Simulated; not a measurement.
# CuF: a trial structure relaxed, part 3 of 4

Aim: relax CuF from this start, FeSi (B20) type (P2_13, No. 198), and see where it ends.

DFT PBE, scalar-relativistic, plane waves, PAW.

## Step 4: Relaxing cell and atoms

input.yaml

```yaml
crystal:
  lattice:
    - [4.5961707894, 0.0, 0.0]
    - [0.0, 4.5961707894, 0.0]
    - [0.0, 0.0, 4.5961707894]
  atoms:
    - { symbol: Cu, position: [0.1749135967, 0.1749135967, 0.1749135967] }
    - { symbol: Cu, position: [0.3250864033, 0.8250864033, 0.6749135967] }
    - { symbol: Cu, position: [0.6749135967, 0.3250864033, 0.8250864033] }
    - { symbol: Cu, position: [0.8250864033, 0.6749135967, 0.3250864033] }
    - { symbol: F, position: [0.927628024, 0.927628024, 0.927628024] }
    - { symbol: F, position: [0.572371976, 0.072371976, 0.427628024] }
    - { symbol: F, position: [0.427628024, 0.572371976, 0.072371976] }
    - { symbol: F, position: [0.072371976, 0.427628024, 0.572371976] }
basis:
  ecutwfc: 420
kpoints:
  mp_grid: { grid: [8, 8, 8] }
hamiltonian:
  xc: pbe
scf:
  occupations: { method: gaussian, width: 0.01 }
output:
  forces: true
  stress: true
  eigenvalues: true
  write_density: true
  write_potential: true
  elf: true
  volumetric_format: npy
relax:
  adjacent_minimum: "off"
  f_tol: 0.01
  max_steps: 80
  cell: { stress_tol: 0.05 }
```

On the command line:

```
dft run input.yaml --threads 1 --pin off --max-ram 2560MiB --backend cpu --events-out ev --progress --plain --runs-dir out
```

Standard output:

```text
Warning: RAYON_NUM_THREADS=1 ignored (pool sized by the plan → 1); use --threads N
Engine: dft, aarch64-unknown-linux-gnu
Pseudopotentials: kind: paw
Pseudopotential: Cu, paw, valence charge 19, recommended cutoff 420 eV (normal), Cu.paw
Pseudopotential: F, paw, valence charge 7, recommended cutoff 420 eV (normal), F.paw
Functional definition: PBE
  parameter kappa = 0.804
  parameter beta = 0.06672455060314922
  exchange = pbe_x(kappa = kappa, mu = beta*pi^2/3)
  correlation = pbe_c(beta = beta)
Crystal: 8 atoms, lattice volume = 97.093 Å³
Basis set: ecut = 420 eV, 1863 PW (Γ), exchange–correlation on 64×64×64 points (8 copies of the dense FFT grid, shifted against one another)
Bands: 63, of which v1, the nominal top of the filled ones, is band 52 counted from 1 (51 counted from 0)
Symmetry: 12 space group operations
Space group: P213 (ITA 198), of the structure as read, at distance tolerance 4.6e-5 Å
k-points: 45 of 512 (time reversal used)
Non-local potential: Cu, projectors of the file, l = 0: 3, l = 1: 2, l = 2: 3, l = 3: 1
Non-local potential: F, projectors of the file, l = 0: 2, l = 1: 2, l = 2: 1
PAW form: soft (Blöchl's): semilocal exchange-correlation on the pseudo side does not see the compensation charge
PAW one-centre angular grid: Cu, 590 points (default); XC on 64 Gauss nodes
PAW one-centre angular grid: F, 110 points (default); XC on 64 Gauss nodes
Initial density: superposition of atomic densities (neutral atoms: chi_scale 0, normalization atom), corrected by the library's trained network
Initial wavefunctions: pseudopotential atomic-orbital guess
Functional: x = pbe(κ = 0.804, μ = 0.2195149727645171), c = pbe(β = 0.06672455060314922)
SCF iter   1: F=—  HF=-29729.913815 eV  |F-HF|=—  |Δ(HF+E_count)|=         —  Δρ=5.27e-3  dr2=1.20e-2  ethr=1.77e-3  ⟨swp⟩=5.1  Hψ=9492  notcnv=0  defer=2
preconditioner: auto → Resta (q_TF=auto, 2.760 Å⁻¹)  ε∞=8.1  [insulator: Δε(μ)=0.173 eV  Ē_g=12.040 eV  σ=0.010 eV  W_gap=1.00  n_scr=32 (ndim 8)  ℏωp=32.0 eV  f_vac=0.037  D(μ)=0.00/eV (n_scr^D=0)  ε∞_Penn≈8.1]
SCF iter   2: F=—  HF=-29729.910770 eV  |F-HF|=—  |Δ(HF+E_count)|=   3.04e-3  Δρ=2.50e-3  dr2=2.83e-3  ethr=1.15e-5  ⟨swp⟩=2.0  Hψ=5113  notcnv=0  defer=273
SCF iter   3: F=—  HF=-29729.910973 eV  |F-HF|=—  |Δ(HF+E_count)|=   2.03e-4  Δρ=1.96e-3  dr2=2.11e-3  ethr=2.72e-6  ⟨swp⟩=3.0  Hψ=5124  notcnv=0  defer=273
SCF iter   4: F=—  HF=-29729.910516 eV  |F-HF|=—  |Δ(HF+E_count)|=   4.56e-4  Δρ=6.71e-4  dr2=3.28e-4  ethr=2.03e-6  ⟨swp⟩=2.7  Hψ=4625  notcnv=0  defer=273
SCF iter   5: F=—  HF=-29729.910501 eV  |F-HF|=—  |Δ(HF+E_count)|=   1.52e-5  Δρ=2.29e-4  dr2=5.04e-5  ethr=3.15e-7  ⟨swp⟩=2.0  Hψ=3495  notcnv=0  defer=273
SCF iter   6: F=—  HF=-29729.910475 eV  |F-HF|=—  |Δ(HF+E_count)|=   2.62e-5  Δρ=4.64e-5  dr2=1.96e-6  ethr=4.85e-8  ⟨swp⟩=2.0  Hψ=3984  notcnv=0  defer=273
SCF iter   7: F=—  HF=-29729.910476 eV  |F-HF|=—  |Δ(HF+E_count)|=   1.28e-6  Δρ=3.51e-5  dr2=7.91e-7  ethr=1.89e-9  ⟨swp⟩=2.0  Hψ=4002  notcnv=0  defer=273
SCF iter   8: F=-29729.910476 eV  HF=-29729.910476 eV  |F-HF|=5.20e-10  |Δ(HF+E_count)|=   5.17e-8  Δρ=5.20e-6  dr2=1.63e-8  ethr=9.62e-11  ⟨swp⟩=9.8  Hψ=19995  notcnv=0
SCF 1 converged in 8 iterations: F = -29729.910476 eV  dr2 = 1.63e-8
relax step   1: F+E_penalty+E_count = -29729.91047628 eV  Δ(F+E_penalty+E_count) = +0.000e0 eV  max|allowed force component| = 1.515e-2 eV/Å  Δτ_max = 0.0000 Å  P = +0.095 GPa  Ω = 97.093 Å³  (8 SCF iters, dr2 threshold 1.00e-7 eV, accepted)
Crystal: 8 atoms, lattice volume = 97.338 Å³
Basis set: ecut = 420 eV, 1935 PW (Γ), exchange–correlation on 64×64×64 points (8 copies of the dense FFT grid, shifted against one another)
Initial density: handed on by an earlier stage of this run
Initial wavefunctions: those handed on with the density
iter 1 solved again at ethr=4.80e-7 eV; its pass at ethr=3.10e-3 eV (dr2=5.00e-4 eV) is discarded
SCF iter   1: F=—  HF=-29729.910190 eV  |F-HF|=—  |Δ(HF+E_count)|=         —  Δρ=9.63e-4  dr2=5.67e-4  ethr=4.80e-7  ⟨swp⟩=2.7  Hψ=10921  notcnv=0
preconditioner: auto → Resta (q_TF=auto, 2.759 Å⁻¹)  ε∞=8.0  [insulator: Δε(μ)=0.162 eV  Ē_g=12.043 eV  σ=0.010 eV  W_gap=1.00  n_scr=32 (ndim 8)  ℏωp=31.9 eV  f_vac=0.040  D(μ)=0.00/eV (n_scr^D=0)  ε∞_Penn≈8.0]
SCF iter   2: F=—  HF=-29729.910055 eV  |F-HF|=—  |Δ(HF+E_count)|=   1.36e-4  Δρ=5.22e-4  dr2=1.39e-4  ethr=4.80e-7  ⟨swp⟩=2.1  Hψ=4336  notcnv=0
SCF iter   3: F=—  HF=-29729.910029 eV  |F-HF|=—  |Δ(HF+E_count)|=   2.59e-5  Δρ=3.33e-4  dr2=7.85e-5  ethr=1.34e-7  ⟨swp⟩=2.0  Hψ=4212  notcnv=0
SCF iter   4: F=—  HF=-29729.909984 eV  |F-HF|=—  |Δ(HF+E_count)|=   4.45e-5  Δρ=1.41e-4  dr2=1.16e-5  ethr=7.55e-8  ⟨swp⟩=2.9  Hψ=5088  notcnv=0
SCF iter   5: F=—  HF=-29729.909962 eV  |F-HF|=—  |Δ(HF+E_count)|=   2.26e-5  Δρ=4.52e-5  dr2=1.50e-6  ethr=1.11e-8  ⟨swp⟩=2.1  Hψ=3831  notcnv=0
SCF iter   6: F=—  HF=-29729.909962 eV  |F-HF|=—  |Δ(HF+E_count)|=   1.11e-7  Δρ=8.03e-6  dr2=5.71e-8  ethr=1.45e-9  ⟨swp⟩=2.2  Hψ=4450  notcnv=0
SCF iter   7: F=-29729.909962 eV  HF=-29729.909962 eV  |F-HF|=1.06e-8  |Δ(HF+E_count)|=   2.76e-8  Δρ=4.32e-6  dr2=1.47e-8  ethr=2.16e-11  ⟨swp⟩=6.7  Hψ=14877  notcnv=0
SCF 2 converged in 7 iterations: F = -29729.909962 eV  dr2 = 1.47e-8
relax step   2: F+E_penalty+E_count = -29729.90996172 eV  Δ(F+E_penalty+E_count) = +5.146e-4 eV  max|allowed force component| = 1.283e-2 eV/Å  Δτ_max = 0.0040 Å  P = -0.002 GPa  Ω = 97.338 Å³  energy of the carried Pulay correction = -9.032e-4 eV  (7 SCF iters, dr2 threshold 2.24e-8 eV, accepted)
Crystal: 8 atoms, lattice volume = 97.623 Å³
iter 1 solved again at ethr=1.36e-6 eV; its pass at ethr=3.10e-3 eV (dr2=1.42e-3 eV) is discarded
SCF iter   1: F=—  HF=-29729.909754 eV  |F-HF|=—  |Δ(HF+E_count)|=         —  Δρ=1.74e-3  dr2=1.56e-3  ethr=1.36e-6  ⟨swp⟩=4.0  Hψ=11660  notcnv=0
preconditioner: auto → Resta (q_TF=auto, 2.757 Å⁻¹)  ε∞=8.0  [insulator: Δε(μ)=0.162 eV  Ē_g=12.034 eV  σ=0.010 eV  W_gap=1.00  n_scr=32 (ndim 8)  ℏωp=31.9 eV  f_vac=0.045  D(μ)=0.00/eV (n_scr^D=0)  ε∞_Penn≈8.0]
SCF iter   2: F=—  HF=-29729.909325 eV  |F-HF|=—  |Δ(HF+E_count)|=   4.30e-4  Δρ=8.75e-4  dr2=3.85e-4  ethr=1.36e-6  ⟨swp⟩=2.0  Hψ=4768  notcnv=0
SCF iter   3: F=—  HF=-29729.909256 eV  |F-HF|=—  |Δ(HF+E_count)|=   6.90e-5  Δρ=6.59e-4  dr2=2.68e-4  ethr=3.70e-7  ⟨swp⟩=2.0  Hψ=4731  notcnv=0
SCF iter   4: F=—  HF=-29729.909194 eV  |F-HF|=—  |Δ(HF+E_count)|=   6.20e-5  Δρ=2.23e-4  dr2=2.67e-5  ethr=2.58e-7  ⟨swp⟩=3.0  Hψ=5204  notcnv=0
SCF iter   5: F=—  HF=-29729.909189 eV  |F-HF|=—  |Δ(HF+E_count)|=   4.71e-6  Δρ=7.28e-5  dr2=3.41e-6  ethr=2.57e-8  ⟨swp⟩=2.0  Hψ=3795  notcnv=0
SCF iter   6: F=—  HF=-29729.909201 eV  |F-HF|=—  |Δ(HF+E_count)|=   1.22e-5  Δρ=1.28e-5  dr2=1.58e-7  ethr=3.28e-9  ⟨swp⟩=3.0  Hψ=4742  notcnv=0
SCF iter   7: F=—  HF=-29729.909201 eV  |F-HF|=—  |Δ(HF+E_count)|=   5.32e-8  Δρ=3.90e-6  dr2=1.60e-8  ethr=1.52e-10  ⟨swp⟩=2.8  Hψ=4379  notcnv=0
SCF iter   8: F=-29729.909201 eV  HF=-29729.909201 eV  |F-HF|=2.40e-10  |Δ(HF+E_count)|=   2.52e-9  Δρ=5.00e-7  dr2=2.24e-10  ethr=9.90e-12  ⟨swp⟩=6.0  Hψ=14094  notcnv=0
SCF 3 converged in 8 iterations: F = -29729.909201 eV  dr2 = 2.24e-10
relax step   3: F+E_penalty+E_count = -29729.90920116 eV  Δ(F+E_penalty+E_count) = +7.606e-4 eV  max|allowed force component| = 2.003e-3 eV/Å  Δτ_max = 0.0078 Å  P = -0.007 GPa  Ω = 97.623 Å³  energy of the carried Pulay correction = -1.953e-3 eV  (8 SCF iters, dr2 threshold 1.03e-8 eV, accepted)
Initial wavefunctions: pseudopotential atomic-orbital guess (no wavefunctions were taken with the density)
iter 1 solved again at ethr=7.61e-8 eV; its pass at ethr=3.10e-3 eV (dr2=7.91e-5 eV) is discarded
SCF iter   1: F=—  HF=-29729.910585 eV  |F-HF|=—  |Δ(HF+E_count)|=         —  Δρ=1.83e-4  dr2=1.01e-6  ethr=7.61e-8  ⟨swp⟩=3.0  Hψ=17202  notcnv=0
preconditioner: auto → Resta (q_TF=auto, 2.757 Å⁻¹)  ε∞=8.0  [insulator: Δε(μ)=0.162 eV  Ē_g=12.033 eV  σ=0.010 eV  W_gap=1.00  n_scr=32 (ndim 8)  ℏωp=31.9 eV  f_vac=0.045  D(μ)=0.00/eV (n_scr^D=0)  ε∞_Penn≈8.0]
SCF iter   2: F=—  HF=-29729.910868 eV  |F-HF|=—  |Δ(HF+E_count)|=   2.83e-4  Δρ=9.31e-5  dr2=4.10e-7  ethr=9.71e-10  ⟨swp⟩=2.0  Hψ=5013  notcnv=0
SCF iter   3: F=—  HF=-29729.910948 eV  |F-HF|=—  |Δ(HF+E_count)|=   8.05e-5  Δρ=3.41e-5  dr2=1.48e-7  ethr=3.94e-10  ⟨swp⟩=2.0  Hψ=4256  notcnv=0
SCF iter   4: F=—  HF=-29729.910957 eV  |F-HF|=—  |Δ(HF+E_count)|=   8.72e-6  Δρ=8.85e-6  dr2=2.35e-8  ethr=1.43e-10  ⟨swp⟩=2.0  Hψ=4995  notcnv=0
SCF iter   5: F=—  HF=-29729.910957 eV  |F-HF|=—  |Δ(HF+E_count)|=   3.40e-7  Δρ=1.61e-6  dr2=4.86e-10  ethr=2.26e-11  ⟨swp⟩=2.0  Hψ=3735  notcnv=0
SCF iter   6: F=—  HF=-29729.910957 eV  |F-HF|=—  |Δ(HF+E_count)|=   1.08e-8  Δρ=6.11e-7  dr2=1.97e-10  ethr=1.00e-12  ⟨swp⟩=6.0  Hψ=13382  notcnv=0
SCF iter   7: F=-29729.910957 eV  HF=-29729.910957 eV  |F-HF|=1.82e-11  |Δ(HF+E_count)|=   1.31e-9  Δρ=1.07e-7  dr2=9.59e-12  ethr=1.00e-12  ⟨swp⟩=4.0  Hψ=12373  notcnv=0
SCF 4 converged in 7 iterations: F = -29729.910957 eV  dr2 = 9.59e-12
relax step   4: F+E_penalty+E_count = -29729.91095729 eV  Δ(F+E_penalty+E_count) = -1.756e-3 eV  max|allowed force component| = 1.891e-3 eV/Å  Δτ_max = 0.0000 Å  P = +0.029 GPa  Ω = 97.623 Å³  stress off target by 2.92e-2 GPa  SCF on the basis re-selected at this cell (its energy is not comparable with the rows above)  (7 SCF iters)
basis re-selected at this cell: Δ(F+E_penalty+E_count) = -1.756e-3 eV, ΔP = +0.036 GPa vs the last step (what re-selecting the basis moved, of the pressure what is left beyond the Pulay correction that the steps carried, after the strain that the cell walked since its last selection, with what the two solves' SCF thresholds leave and, on support functions, any second-order correction that the steps lacked; it is no measure of the basis error at this ecutwfc). This SCF's stress stands 2.92e-2 GPa from its target on what of the cell is left free (relax.cell.stress_tol is 5.00e-2 GPa) and its largest allowed force component is 1.89e-3 eV/Å (relax.f_tol is 1.00e-2 eV/Å): within both
SCF converged after 7 iterations
Free energy (F): -29729.910957 eV
Harris-Foulkes:  -29729.910957 eV  (|F-HF|=1.82e-11)
Internal energy: -29729.910957 eV  (E = F + TS)
E sigma→0 (E₀):  -29729.910957 eV
Fermi energy:    8.848614 eV
--- Per-component energies (eV) ---
  E_band       = -1960.528821
  E_kinetic    = 2019.208748
  E_local      = -21495.323228  (includes V_loc(G=0)·N_el)
  E_nonlocal   = 1927.113982
  E_hartree    = 9311.748337
  E_xc         = -662.985522
  E_vxc        = -851.956329  (∫ρ·V_xc dr)
  E_paw        = -7513.794693  (= ΣΔE_a)
  E_vpaw       = -2183.078318  (= ΣTr[D̂ρ^β])
  E_aug_tail   = 0.009522  (compensation charges beyond the density's cutoff)
  E_ewald      = -13315.888103
  E_smearing   = -0.000000  (= −TS)
  E_closure    = 0.000000  (closes the sum)
  Σ components = -29729.910957   (vs F -29729.910957, Δ=0.00e0)
--- Forces (eV/Å), atoms counted from 1 ---
  atom   1  Cu    -0.00189113    -0.00189113    -0.00189113
  atom   2  Cu     0.00189113     0.00189113    -0.00189113
  atom   3  Cu    -0.00189113     0.00189113     0.00189113
  atom   4  Cu     0.00189113    -0.00189113     0.00189113
  atom   5  F      0.00126261     0.00126261     0.00126261
  atom   6  F     -0.00126261    -0.00126261     0.00126261
  atom   7  F      0.00126261    -0.00126261    -0.00126261
  atom   8  F     -0.00126261     0.00126261    -0.00126261
  max |Σ_I F_I| component: 1.73e-17 eV/Å
--- Stress (GPa, compression-positive) ---
        0.029159      -0.000000       0.000000
       -0.000000       0.029159      -0.000000
        0.000000      -0.000000       0.029159
  P = ⅓ Tr σ = 0.0292 GPa (0.292 kbar)
--- Band table (eV; the first three rows and the last of 45) ---
  k-point 0: bands = ["-101.8958", "-101.8944", "-101.8944", "-101.8944", "-59.3520", "-59.3520", "-59.3520", "-59.3458", "-59.3107", "-59.3107", "-59.3107", "-59.3047", "-59.3047", "-59.3019", "-59.3019", "-59.3019", "-15.1745", "-14.7382", "-14.7382", "-14.7382", "2.1955", "2.1955", "2.1955", "3.1256", "3.1256", "3.1256", "3.5130", "3.5130", "3.6999", "3.7678", "3.7678", "3.7678", "6.4265", "7.3374", "7.3374", "7.3374", "7.6928", "7.6928", "7.6928", "8.0505", "8.0505", "8.2211", "8.2211", "8.2211", "8.4683", "8.4683", "8.4683", "8.5690", "8.5690", "8.6049", "8.6049", "8.6049", "8.9288", "12.9537", "12.9537", "12.9537", "17.0730", "17.0730", "17.0730", "18.8386", "18.8386", "18.8386", "20.6614"]
  k-point 1: bands = ["-101.8957", "-101.8945", "-101.8944", "-101.8942", "-59.3525", "-59.3520", "-59.3512", "-59.3460", "-59.3117", "-59.3110", "-59.3094", "-59.3046", "-59.3044", "-59.3022", "-59.3021", "-59.3017", "-15.1598", "-14.7759", "-14.7361", "-14.7169", "2.1391", "2.2090", "2.3173", "2.9303", "3.0983", "3.2985", "3.4555", "3.5369", "3.6702", "3.7024", "3.7540", "3.7674", "6.5960", "7.2868", "7.3439", "7.3788", "7.6937", "7.6976", "7.7219", "8.0082", "8.0454", "8.1646", "8.2448", "8.2654", "8.3992", "8.4194", "8.5204", "8.5505", "8.5684", "8.5704", "8.6352", "8.6411", "9.0129", "12.5393", "13.0436", "13.2888", "16.3512", "17.0677", "17.9144", "18.1746", "18.6372", "19.5400", "20.2684"]
  k-point 2: bands = ["-101.8956", "-101.8948", "-101.8943", "-101.8942", "-59.3527", "-59.3522", "-59.3503", "-59.3465", "-59.3124", "-59.3116", "-59.3079", "-59.3044", "-59.3038", "-59.3027", "-59.3026", "-59.3017", "-15.1178", "-14.8311", "-14.7304", "-14.7084", "2.1600", "2.2468", "2.4797", "2.7504", "2.9969", "3.2541", "3.4133", "3.5400", "3.6214", "3.6883", "3.7300", "3.7597", "6.9438", "7.2515", "7.3642", "7.4065", "7.7010", "7.7147", "7.7629", "7.9286", "8.0382", "8.1060", "8.2775", "8.2869", "8.3100", "8.3862", "8.5003", "8.5172", "8.5478", "8.5710", "8.6780", "8.7076", "9.2616", "11.9546", "13.2683", "13.5933", "15.9100", "16.9690", "17.7831", "18.4017", "18.7029", "19.5011", "19.9930"]
  k-point 44: bands = ["-101.8947", "-101.8947", "-101.8947", "-101.8947", "-59.3506", "-59.3506", "-59.3506", "-59.3506", "-59.3099", "-59.3099", "-59.3099", "-59.3099", "-59.3017", "-59.3017", "-59.3017", "-59.3017", "-14.8423", "-14.8423", "-14.8423", "-14.8423", "2.0028", "2.0028", "2.0028", "2.0028", "3.6089", "3.6089", "3.6089", "3.6089", "3.6983", "3.6983", "3.6983", "3.6983", "7.3653", "7.3653", "7.3653", "7.3653", "7.8895", "7.8895", "7.8895", "7.8895", "8.1142", "8.1142", "8.1142", "8.1142", "8.3387", "8.3387", "8.3387", "8.3387", "8.5695", "8.5695", "8.5695", "8.5695", "12.5256", "12.5256", "12.5256", "12.5256", "15.0806", "15.0806", "15.0806", "15.0806", "22.5273", "22.5273", "22.5273"]
--- Relaxed structure (3 steps of the walk, 3 accepted, 1 SCFs on fresh bases) ---
  F+E_penalty+E_count = -29729.91095729 eV   max|allowed force component| = 1.891e-3 eV/Å   (the final SCF, on the basis selected at the relaxed cell)
  cell:  # Å, volume = 97.6233 Å³
    - [4.60452152033949, -1.3481509610710651e-33, 4.49383653690355e-34]
    - [-1.3481509610710651e-33, 4.60452152033949, 8.024708101613482e-36]
    - [5.777789833161707e-34, 8.024708101613482e-36, 4.60452152033949]
  atoms:
    - { symbol: Cu, position: [0.1755424480570272, 0.1755424480570272, 0.1755424480570272] }
    - { symbol: Cu, position: [0.32445755194297277, 0.8244575519429728, 0.6755424480570272] }
    - { symbol: Cu, position: [0.6755424480570272, 0.32445755194297277, 0.8244575519429728] }
    - { symbol: Cu, position: [0.8244575519429728, 0.6755424480570272, 0.32445755194297277] }
    - { symbol: F, position: [0.9291096672149034, 0.9291096672149034, 0.9291096672149034] }
    - { symbol: F, position: [0.5708903327850965, 0.07089033278509646, 0.42910966721490357] }
    - { symbol: F, position: [0.42910966721490357, 0.5708903327850965, 0.07089033278509646] }
    - { symbol: F, position: [0.07089033278509646, 0.42910966721490357, 0.5708903327850965] }
```

Wall time 2.4 min (1 thread of Arm Neoverse V1, shared host); peak memory 0.48 GiB.

The steps of the relaxation:

| step | energy from step 1 (eV/cell) | largest force component (eV/Å) | pressure (GPa) | volume (Å³) |
| --- | --- | --- | --- | --- |
| 1 | 0.0000 | 0.0152 | 0.09 | 97.09 |
| 2 | 0.0005 | 0.0128 | 0.00 | 97.34 |
| 3 | 0.0013 | 0.0020 | -0.01 | 97.62 |
| 4 | -0.0005 | 0.0019 | 0.03 | 97.62 |

Step 1 is the start. Step 4 repeats the geometry before it on a plane-wave basis chosen anew for that cell, so its energy need not be comparable with the rows above.

|  | before | after | change |
| --- | --- | --- | --- |
| a (Å) | 4.596 | 4.605 | +0.2 % |
| b (Å) | 4.596 | 4.605 | +0.2 % |
| c (Å) | 4.596 | 4.605 | +0.2 % |
| volume (Å³/atom) | 12.14 | 12.20 | +0.5 % |
| shortest distance (Å) | 1.969 | 1.965 | -0.2 % |
| space group (0.01 Å) | P2_13 | P2_13 | same |

Forces and stress were held to the start's 12 operations: a distortion of lower symmetry was not tested.

Density in a lattice plane of the grid's cell (edges 4.60 and 4.60 Å, at 0.071 of the third edge), which holds F.

Ten even steps from '0' (0.03 e/Å³) to '9' (12.30 e/Å³):
```
000000000000000000000011
000000000000000000000011
000000000000000000000000
000000000000000000000000
000000000000000000000000
000000000000000000000000
000000000000000000000000
000000000000000000000000
000000000000112100000000
000000000001356420000000
000000000002599731000000
000000000002589731000000
000000000001345310000000
000111000000111100000000
001233100000000000000000
002576310000000000000000
002576310000000000000000
001233100000000000000000
000011000000000000000000
000000000000000000000000
```
Columns run along the first of these edges and rows up along the second, over one cell in 24 and 20 even steps from the bottom left corner. Atoms in the plane (fractional): F at (0.57, 0.43).

ELF in the same plane.

Ten even steps from ' ' (0.02) to '@' (0.81):
```
%%**::..  ........::..........      ::==##%%@@@@
%%**--............::::........      ..==##%%@@@@
##++--..    ......::::..........    ..::++##%%%%
++--..      ..................        ..--++****
::..        ..............              ..::----
            ..................              ..  
            ......  ....::----::....            
                  ..::==**######++--..          
                  ::++%%@@@@@@@@@@##==..        
                ..==##@@@@%%%%@@@@@@##--        
    ........    ..++%%@@%%****%%@@@@%%==..      
............    ..==%%@@@@##**%%@@@@%%--        
......::::....    ::##@@@@@@@@@@@@@@**::      ..
..::::::::::....  ..==##@@@@@@@@@@##==..      ..
..::::------::....  ..--**%%%%##**--..        ..
....::--====--::..    ..::------..              
....::--====--::....                      ....  
......::----::::::....                ..::--::::
--........::::::::......            ..::==++**++
**--..  ........::::........        ..==**%%%%%%
```
Columns run along the first of these edges and rows up along the second, over one cell in 24 and 20 even steps from the bottom left corner. Atoms in the plane (fractional): F at (0.57, 0.43).

Both are smooth fields of the valence electrons: close to the nuclei they are not physical.

Outside the cores ELF peaks at 0.82 in the shell around F, 0.5 Å from F.

(Part 3 of 4 ends here.)
